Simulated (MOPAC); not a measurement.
# CH3F2Si (SMILES C[Si](F)F): PM3

Aim: the vertical ionisation energy of CH3F2Si at PM3, from 2 runs. 

The results are computed with MOPAC 23.2.5.

16 further runs of the same task are left out: 16 set aside as unsound or not needed.

## Step 1: The system as given

The species is CH3F2Si (7 atoms), meant as a doublet with charge 0. As SMILES, `C[Si](F)F`. Geometry: optimised at PM3.

Bond lengths: C1–Si2 1.849 Å, Si2–F3 1.582 Å, Si2–F4 1.582 Å, C1–H5 1.096 Å, C1–H6 1.096 Å, C1–H7 1.096 Å. Angles: C1–Si2–F3 113.9°, C1–Si2–F4 113.9°, F3–Si2–F4 106.6°, Si2–C1–H5 111.2°, Si2–C1–H6 111.2°, Si2–C1–H7 112.4°, H5–C1–H6 107.3°, H5–C1–H7 107.2°, H6–C1–H7 107.2°.

## Step 2: The harmonic vibrations at PM3

calc.mop reads:

```
PM3 FORCE THERMO(200,600,200) DOUBLET THREADS=1 AUX(PRECISION=6)
CH3F2Si, PM3
C[Si](F)F
C     -0.281745 +1     0.753863 +1    -0.223577 +1
Si     0.717483 +1    -0.785991 +1    -0.004748 +1
F      1.120762 +1    -1.081405 +1     1.496135 +1
F      0.010280 +1    -2.092599 +1    -0.548071 +1
H     -0.528956 +1     0.919809 +1    -1.277988 +1
H      0.267658 +1     1.635572 +1     0.124642 +1
H     -1.227451 +1     0.721531 +1     0.330386 +1
```

Run with:

```
$ mopac calc.mop
```

calc.out:

```text
MOPAC v23.2.5
PM3 CALCULATION RESULTS
[...]
           Empirical Formula: C H3 Si F2  =     7 atoms
      MOLECULAR POINT GROUP   :   Cs
[...]
 DIPOLE           X         Y         Z       TOTAL
 POINT-CHG.    -0.797    -0.899    -1.643     2.036
 HYBRID        -0.661     0.569     1.039     1.356
 SUM           -1.458    -0.330    -0.604     1.612
          GRADIENT NORM =   0.00880
[...]
          ZERO POINT ENERGY      26.705 KCAL/MOL
[...]
 FREQUENCY           165.02         C 1 -- H 6         +34.2% (367.4%)      1.3%
[...]
 FREQUENCY           220.45         C 1 -- Si2         +28.9% (255.5%)      0.0%
[...]
 FREQUENCY          1417.99         C 1 -- H 7         +50.7% ( 60.2%)      0.0%
[...]
 FREQUENCY          3109.38         C 1 -- H 7         +71.3% ( 86.9%)     99.2%
[...]
 FREQUENCY          3121.30         C 1 -- H 6         +49.1% ( 72.2%)     96.8%
[...]
 FREQUENCY          3219.59         C 1 -- H 5         +36.8% ( 58.2%)     97.5%
[...]
   TEMP. (K)   PARTITION FUNCTION   H.O.F.    ENTHALPY  HEAT CAPACITY ENTROPY
                                   KCAL/MOL   CAL/MOLE    CAL/K/MOL  CAL/K/MOL
 298.00  VIB.     0.5842D+01                  1548.2451    10.5881     8.7029
         ROT.     0.6821D+05                   888.2803     2.9808    25.0992
         INT.     0.3985D+06                  2436.5254    13.5689    33.8021
         TRA.     0.7063D+27                  1480.4672     4.9680    39.0920
         TOT.                     -175.452    3916.9925    18.5369    72.8940
 200.00  VIB.     0.2506D+01                   665.8450     7.3847     5.1547
         ROT.     0.3751D+05                   596.1613     2.9808    23.9105
[...]
           FORCE CONSTANT IN CARTESIAN COORDINATES (Millidynes/A)
    ATOM   CHEMICAL       X               Y               Z
   NUMBER   SYMBOL  FORCE CONSTANT  FORCE CONSTANT  FORCE CONSTANT
      1       C        4.948010        7.619403        7.512775
      2      Si        4.503217        6.530337        4.260067
      3       F        1.238971        4.859315        0.206295
      4       F        1.238254        1.655618        3.410710
      5       H        1.246562        4.927791        0.678770
      6       H        1.246001        1.810206        3.796915
      7       H        1.246483        1.613353        3.854412
[...]
 * JOB ENDED NORMALLY *
[...]
```

It took 0.16 s on 1 thread of AMD EPYC 7R13 (Zen 3), shared host.

## Step 3: The singlet cation: a single-point energy at PM3

mol.mop reads:

```
charge=1 disp 1scf singlet pm3 aux(precision=9) threads=1
CH3F2Si

C     -0.281745 1     0.753863 1    -0.223577 1
Si     0.717483 1    -0.785991 1    -0.004748 1
F      1.120762 1    -1.081405 1     1.496135 1
F      0.010280 1    -2.092599 1    -0.548071 1
H     -0.528956 1     0.919809 1    -1.277988 1
H      0.267658 1     1.635572 1     0.124642 1
H     -1.227451 1     0.721531 1     0.330386 1
```

Run with:

```
$ mopac mol.mop
```

mol.out:

```text
MOPAC v23.2.5
PM3 CALCULATION RESULTS
[...]
           Empirical Formula: C H3 Si F2  =     7 atoms
      MOLECULAR POINT GROUP   :   Cs
[...]
     SCF FIELD WAS ACHIEVED
[...]
                              SUM =          0.92473 KCAL/MOL = FINAL HEAT OF FORMATION
          TOTAL ENERGY            =      -1113.75942 EV
          ELECTRONIC ENERGY       =      -2384.03965 EV
          CORE-CORE REPULSION     =       1270.28023 EV
          COSMO AREA              =        103.47 SQUARE ANGSTROMS
          COSMO VOLUME            =         90.55 CUBIC ANGSTROMS
          IONIZATION POTENTIAL    =         16.757272 EV
          HOMO LUMO ENERGIES (EV) =        -16.757 -7.580
          NO. OF FILLED LEVELS    =         12
          MOLECULAR WEIGHT        =         81.1170         POINT GROUP:  Cs
[...]
                             CARTESIAN COORDINATES
   1    C       -0.281745000     0.753863000    -0.223577000
   2   Si        0.717483000    -0.785991000    -0.004748000
   3    F        1.120762000    -1.081405000     1.496135000
   4    F        0.010280000    -2.092599000    -0.548071000
   5    H       -0.528956000     0.919809000    -1.277988000
   6    H        0.267658000     1.635572000     0.124642000
   7    H       -1.227451000     0.721531000     0.330386000
           Empirical Formula: C H3 Si F2  =     7 atoms
      MOLECULAR POINT GROUP   :   Cs
[...]
              NET ATOMIC CHARGES AND DIPOLE CONTRIBUTIONS
  ATOM NO.   TYPE          CHARGE      No. of ELECS.   s-Pop       p-Pop
    1          C          -0.328732        4.3287     1.16885     3.15989
    2         Si           1.473351        2.5266     0.88913     1.63752
    3          F          -0.225256        7.2253     1.61713     5.60812
    4          F          -0.225210        7.2252     1.61714     5.60807
    5          H           0.089656        0.9103     0.91034
    6          H           0.089334        0.9107     0.91067
    7          H           0.126858        0.8731     0.87314
 DIPOLE           X         Y         Z       TOTAL
 POINT-CHG.     1.261     2.365    -1.853     3.258
 HYBRID         0.896     0.035    -0.503     1.028
 SUM            2.157     2.399    -2.356     3.995
[...]
 * JOB ENDED NORMALLY *
[...]
```

Run time: 0.04 s. Hardware: 1 thread of AMD EPYC 7R13 (Zen 3), shared host.

## Step 4: Outcome

Level: PM3.

```
                                          quantity            value
                     run 2, PM3: heat of formation  -175.5 kcal/mol
            run 2, PM3: lowest harmonic wavenumber         165 cm⁻¹
           run 2, PM3: highest harmonic wavenumber        3220 cm⁻¹
                     run 2, PM3: zero-point energy     111.7 kJ/mol
                      singlet cation: total energy     -40.92990 Eh
                       singlet cation: HOMO energy        -16.76 eV
                       singlet cation: LUMO energy         -7.58 eV
                     singlet cation: HOMO–LUMO gap          9.18 eV
                 singlet cation: heat of formation     0.9 kcal/mol
vertical ionisation energy (to the singlet cation)         7.648 eV
```

What this shows: The vertical ionisation energy comes to 7.65 eV (176 kcal/mol). Only the singlet of the ionised species was computed; a triplet could lie lower. All 15 modes (run 2, PM3) are real, so the shape is a minimum at this level.
